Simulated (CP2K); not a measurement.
# AM1 run of CH4FOSi (SMILES [CH2][SiH](O)F)

Aim: the vertical doublet–quartet gap of CH4FOSi at AM1, from 2 runs. 

Program for the calculation: CP2K 2026.2.

5 further runs of the same task are left out: 1 that didn't finish, 4 set aside as unsound or not needed.

### Step 1. The system as given

CH4FOSi has 8 atoms, charge 0, and is taken as a doublet. As SMILES, `[CH2][SiH](O)F`. The shape is that of a PBE0-D4/def2-TZVP optimisation. This is one conformer, not always the lowest.

Bond lengths: C1–Si2 1.832 Å, Si2–O3 1.633 Å, Si2–F4 1.599 Å, C1–H5 1.086 Å, C1–H6 1.086 Å, Si2–H7 1.476 Å, O3–H8 0.958 Å. Angles: C1–Si2–O3 112.6°, C1–Si2–F4 106.6°, O3–Si2–F4 110.7°, C1–Si2–H7 114.2°, O3–Si2–H7 105.1°, F4–Si2–H7 107.6°, Si2–C1–H5 122.7°, Si2–C1–H6 122.3°, Si2–O3–H8 118.2°, H5–C1–H6 114.9°.

### Step 2. Energy and forces at AM1

File mol.inp:

```
&global
   project_name mol
   run_type ENERGY_FORCE
   print_level MEDIUM
&end global

&force_eval
   method QS
   &dft
      charge 0
      multiplicity 2
      spin_polarized T
      # Quickstep
      &qs
         method AM1
         eps_default 1.0E-10
         &se
            &coulomb
               cutoff [angstrom] 50
               rc_range [angstrom] 0
            &end coulomb
            &exchange
               cutoff [angstrom] 50
               rc_range [angstrom] 0
            &end exchange
         &end se
      &end qs
      &poisson
         periodic NONE
         poisson_solver ANALYTIC
      &end poisson
      # SCF settings
      &scf
         scf_guess ATOMIC
         eps_scf 1.0E-06
         max_scf 150
         added_mos 2
         &diagonalization
            algorithm STANDARD
         &end diagonalization
         &mixing
            method DIRECT_P_MIXING
            alpha 0.4
         &end mixing
      &end scf
      # extra output
      &print
         &moments
            periodic F
            reference COM
            max_moment 1
         &end moments
         &mo ON
            energies T
            occupation_numbers T
            ndigits 6
            &each
               qs_scf 0
            &end each
            add_last NUMERIC
         &end mo
         &hirshfeld OFF
         &end hirshfeld
      &end print
   &end dft
   # atoms, cell and kinds
   &subsys
      # vacuum box
      &cell
         abc [angstrom] 19.3 18.9 18.8
         periodic NONE
      &end cell
      &coord
         UNIT bohr
         C     -2.1503194     0.9456190     0.4019447
         Si     0.6959861    -0.5202416    -0.9131157
         O      2.5609568    -1.6535104     1.2693290
         F      2.1060998     1.6159048    -2.5176821
         H     -2.8275972     2.7864012    -0.1986102
         H     -3.3404689    -0.0064251     1.7759646
         H      0.1933190    -2.6650808    -2.6252075
         H      2.9364454    -0.6109485     2.7019304
      &end coord
      &topology
         &center_coordinates
         &end center_coordinates
      &end topology
   &end subsys
   &print
      &forces ON
      &end forces
   &end print
&end force_eval
```

Launch:

```bash
$ OMP_NUM_THREADS=1 cp2k.psmp -i mol.inp > mol.out 2>&1
```

What it wrote:

```text
CP2K| version string:                                       CP2K version 2026.2
[...]
 GLOBAL| Method name                                                        CP2K
[...]
 GLOBAL| Run type                                                   ENERGY_FORCE
[...]
                             - Atoms:                                          8
[...]
                             - Spherical basis functions:                     20
[...]
 Number of electrons:                                                         13
[...]
     1 P_Mix/Diag. 0.40E+00    0.0     0.38086743       -34.4242052858 -3.44E+01
[...]
    18 DIIS/Diag.  0.19E-06    0.0     0.00000039       -39.4774755276 -1.91E-12
  *** SCF run converged in    18 steps ***
  Core-core repulsion energy [eV]:                           1471.92013657190228
  Core Hamiltonian energy [eV]:                             -1796.65945529368287
  Two-electron integral energy [eV]:                        -1498.99484309459376
  Electronic energy [eV]:                                   -2546.15687684097975
  Total energy [eV]:                                        -1074.23674026907747
  Atomic reference energy [eV]:                              1068.34336893668410
  Heat of formation [kcal/mol]:                              -135.90438226947859
[...]
 SE_DIPOLE| Moment [Debye]          1.12488748      -0.43313241      -1.24663355
 SE_DIPOLE| Derivative [a.u.]       0.00000000       0.00000000       0.00000000
 ENERGY| Total FORCE_EVAL ( QS ) energy [hartree]            -39.477475527591139
 FORCES| Atomic forces [hartree/bohr]
 FORCES|   Atom     x               y               z               |f|
 FORCES|      1  1.92364718E-02 -1.61962389E-02 -1.09388181E-02   2.74229419E-02
 FORCES|      2 -8.12208316E-02  2.09389751E-02 -5.14869192E-02   9.84183266E-02
 FORCES|      3  5.17656133E-02 -2.10718796E-02  6.62840542E-02   8.67022415E-02
 FORCES|      4  1.39000215E-02  1.48577202E-02 -8.94605572E-03   2.22259840E-02
 FORCES|      5 -9.50525215E-04  3.41702638E-03 -5.95129775E-04   3.59635189E-03
 FORCES|      6 -2.15605650E-03 -5.71160168E-04  3.01524808E-03   3.75053657E-03
 FORCES|      7 -2.49444426E-03  5.39046468E-03  6.32052020E-03   8.67342707E-03
 FORCES|      8  1.91975089E-03 -6.76490773E-03 -3.65289975E-03   7.92420952E-03
 FORCES| Sum     1.66533454E-16  6.66133815E-16 -1.73472348E-17
 FORCES| Total atomic force                                       6.86854116E-16
[...]
```

Wall time 0.3 s (1 thread of Arm Neoverse V1, shared host).

### Step 3. The quartet at the same level

File molecule.inp:

```
&GLOBAL
 PROJECT_NAME molecule
 RUN_TYPE ENERGY_FORCE
 PRINT_LEVEL MEDIUM
&END GLOBAL
&FORCE_EVAL
 METHOD QUICKSTEP
 &DFT
  CHARGE 0
  MULTIPLICITY 4
  LSD T
  &QS
   METHOD AM1
   EPS_DEFAULT 1.0E-10
   &SE
    &COULOMB
     CUTOFF [angstrom] 50
     RC_RANGE [angstrom] 0
    &END COULOMB
    &EXCHANGE
     CUTOFF [angstrom] 50
     RC_RANGE [angstrom] 0
    &END EXCHANGE
   &END SE
  &END QS
  # cluster boundary conditions
  &POISSON
   PERIODIC NONE
   POISSON_SOLVER ANALYTIC
  &END POISSON
  &SCF
   SCF_GUESS ATOMIC
   EPS_SCF 1.0E-06
   MAX_SCF 80
   ADDED_MOS 2
   &DIAGONALIZATION
    ALGORITHM STANDARD
   &END DIAGONALIZATION
   &MIXING
    METHOD DIRECT_P_MIXING
    ALPHA 0.4
   &END MIXING
  &END SCF
  &PRINT
   &MOMENTS
    PERIODIC F
    REFERENCE COM
    MAX_MOMENT 1
   &END MOMENTS
   &MO ON
    ENERGIES T
    OCCUPATION_NUMBERS T
    NDIGITS 6
    &EACH
     QS_SCF 0
    &END EACH
    ADD_LAST NUMERIC
   &END MO
   &HIRSHFELD OFF
   &END HIRSHFELD
  &END PRINT
 &END DFT
 &SUBSYS
  # vacuum box
  &CELL
   ABC [angstrom] 19.3 18.9 18.8
   PERIODIC NONE
  &END CELL
  &COORD
   UNIT bohr
   C     -2.1503194     0.9456190     0.4019447
   Si     0.6959861    -0.5202416    -0.9131157
   O      2.5609568    -1.6535104     1.2693290
   F      2.1060998     1.6159048    -2.5176821
   H     -2.8275972     2.7864012    -0.1986102
   H     -3.3404689    -0.0064251     1.7759646
   H      0.1933190    -2.6650808    -2.6252075
   H      2.9364454    -0.6109485     2.7019304
  &END COORD
  &TOPOLOGY
   &CENTER_COORDINATES
   &END CENTER_COORDINATES
  &END TOPOLOGY
 &END SUBSYS
 # extra output
 &PRINT
  &FORCES ON
  &END FORCES
 &END PRINT
&END FORCE_EVAL
```

Launch:

```bash
$ OMP_NUM_THREADS=1 cp2k.psmp -i molecule.inp -o molecule.out
```

What it wrote:

```text
CP2K| version string:                                       CP2K version 2026.2
[...]
 GLOBAL| Method name                                                        CP2K
[...]
 GLOBAL| Run type                                                   ENERGY_FORCE
[...]
                             - Atoms:                                          8
[...]
                             - Spherical basis functions:                     20
[...]
 Number of electrons:                                                         14
[...]
     1 P_Mix/Diag. 0.40E+00    0.0     0.36852371       -34.4242052858 -3.44E+01
[...]
    58 DIIS/Diag.  0.70E-06    0.0     0.00000077       -39.2688058917 -1.42E-11
  *** SCF run converged in    58 steps ***
  Core-core repulsion energy [eV]:                           1471.92013657190228
  Core Hamiltonian energy [eV]:                             -1780.11257908278230
  Two-electron integral energy [eV]:                        -1520.73221639377380
  Electronic energy [eV]:                                   -2540.47868727966897
  Total energy [eV]:                                        -1068.55855070776693
  Atomic reference energy [eV]:                              1068.34336893668410
  Heat of formation [kcal/mol]:                                -4.96220991776675
[...]
 SE_DIPOLE| Moment [Debye]          1.89940401      -1.09470708      -1.08298151
 SE_DIPOLE| Derivative [a.u.]       0.00000000       0.00000000       0.00000000
 ENERGY| Total FORCE_EVAL ( QS ) energy [hartree]            -39.268805891713704
 FORCES| Atomic forces [hartree/bohr]
 FORCES|   Atom     x               y               z               |f|
 FORCES|      1 -7.96951438E-03 -1.58809572E-02 -7.14154299E-03   1.91499242E-02
 FORCES|      2 -5.11715718E-02  2.85378023E-02 -3.99926448E-02   7.09390412E-02
 FORCES|      3  2.31737926E-02 -5.65357008E-03  7.99224406E-02   8.34061390E-02
 FORCES|      4  1.16084002E-02  1.75621144E-02 -1.12478954E-02   2.38683466E-02
 FORCES|      5  6.57185036E-03  5.50598567E-03 -4.53127745E-03   9.69729708E-03
 FORCES|      6  2.24847147E-03 -4.73588535E-03  3.85938567E-03   6.50992256E-03
 FORCES|      7 -1.92484349E-02 -1.65845232E-02 -3.05384930E-02   3.97259136E-02
 FORCES|      8  3.47870065E-02 -8.75096656E-03  9.67002751E-03   3.71513751E-02
 FORCES| Sum     2.22044605E-16  1.13797860E-15 -5.34294831E-16
 FORCES| Total atomic force                                       1.27662448E-15
[...]
```

It took 0.38 s on 1 thread of Arm Neoverse V1, shared host.

### Step 4. Outcome

At AM1:

| quantity | value |
| --- | --- |
| doublet: total energy | -39.47748 Eh |
| doublet: dipole moment | 1.73 D |
| doublet: HOMO energy (highest over α and β) | -10.39 eV |
| doublet: LUMO energy (lowest over α and β) | 0.17 eV |
| doublet: heat of formation at this unrelaxed shape | -135.9 kcal/mol |
| doublet: largest force on an atom | 5.061 eV/Å |
| quartet: total energy | -39.26881 Eh |
| quartet: dipole moment | 2.45 D |
| quartet: HOMO energy (highest over α and β) | -6.11 eV |
| quartet: LUMO energy (lowest over α and β) | -4.11 eV |
| quartet: heat of formation at this unrelaxed shape | -5.0 kcal/mol |
| quartet: largest force on an atom | 4.289 eV/Å |
| vertical energy of the quartet above the doublet | 5.678 eV |

What this shows: At this shape the quartet lies 5.68 eV (548 kJ/mol) above the doublet. The largest force (doublet) is 5.06 eV/Å: the shape isn't a stationary point for this species at this level.
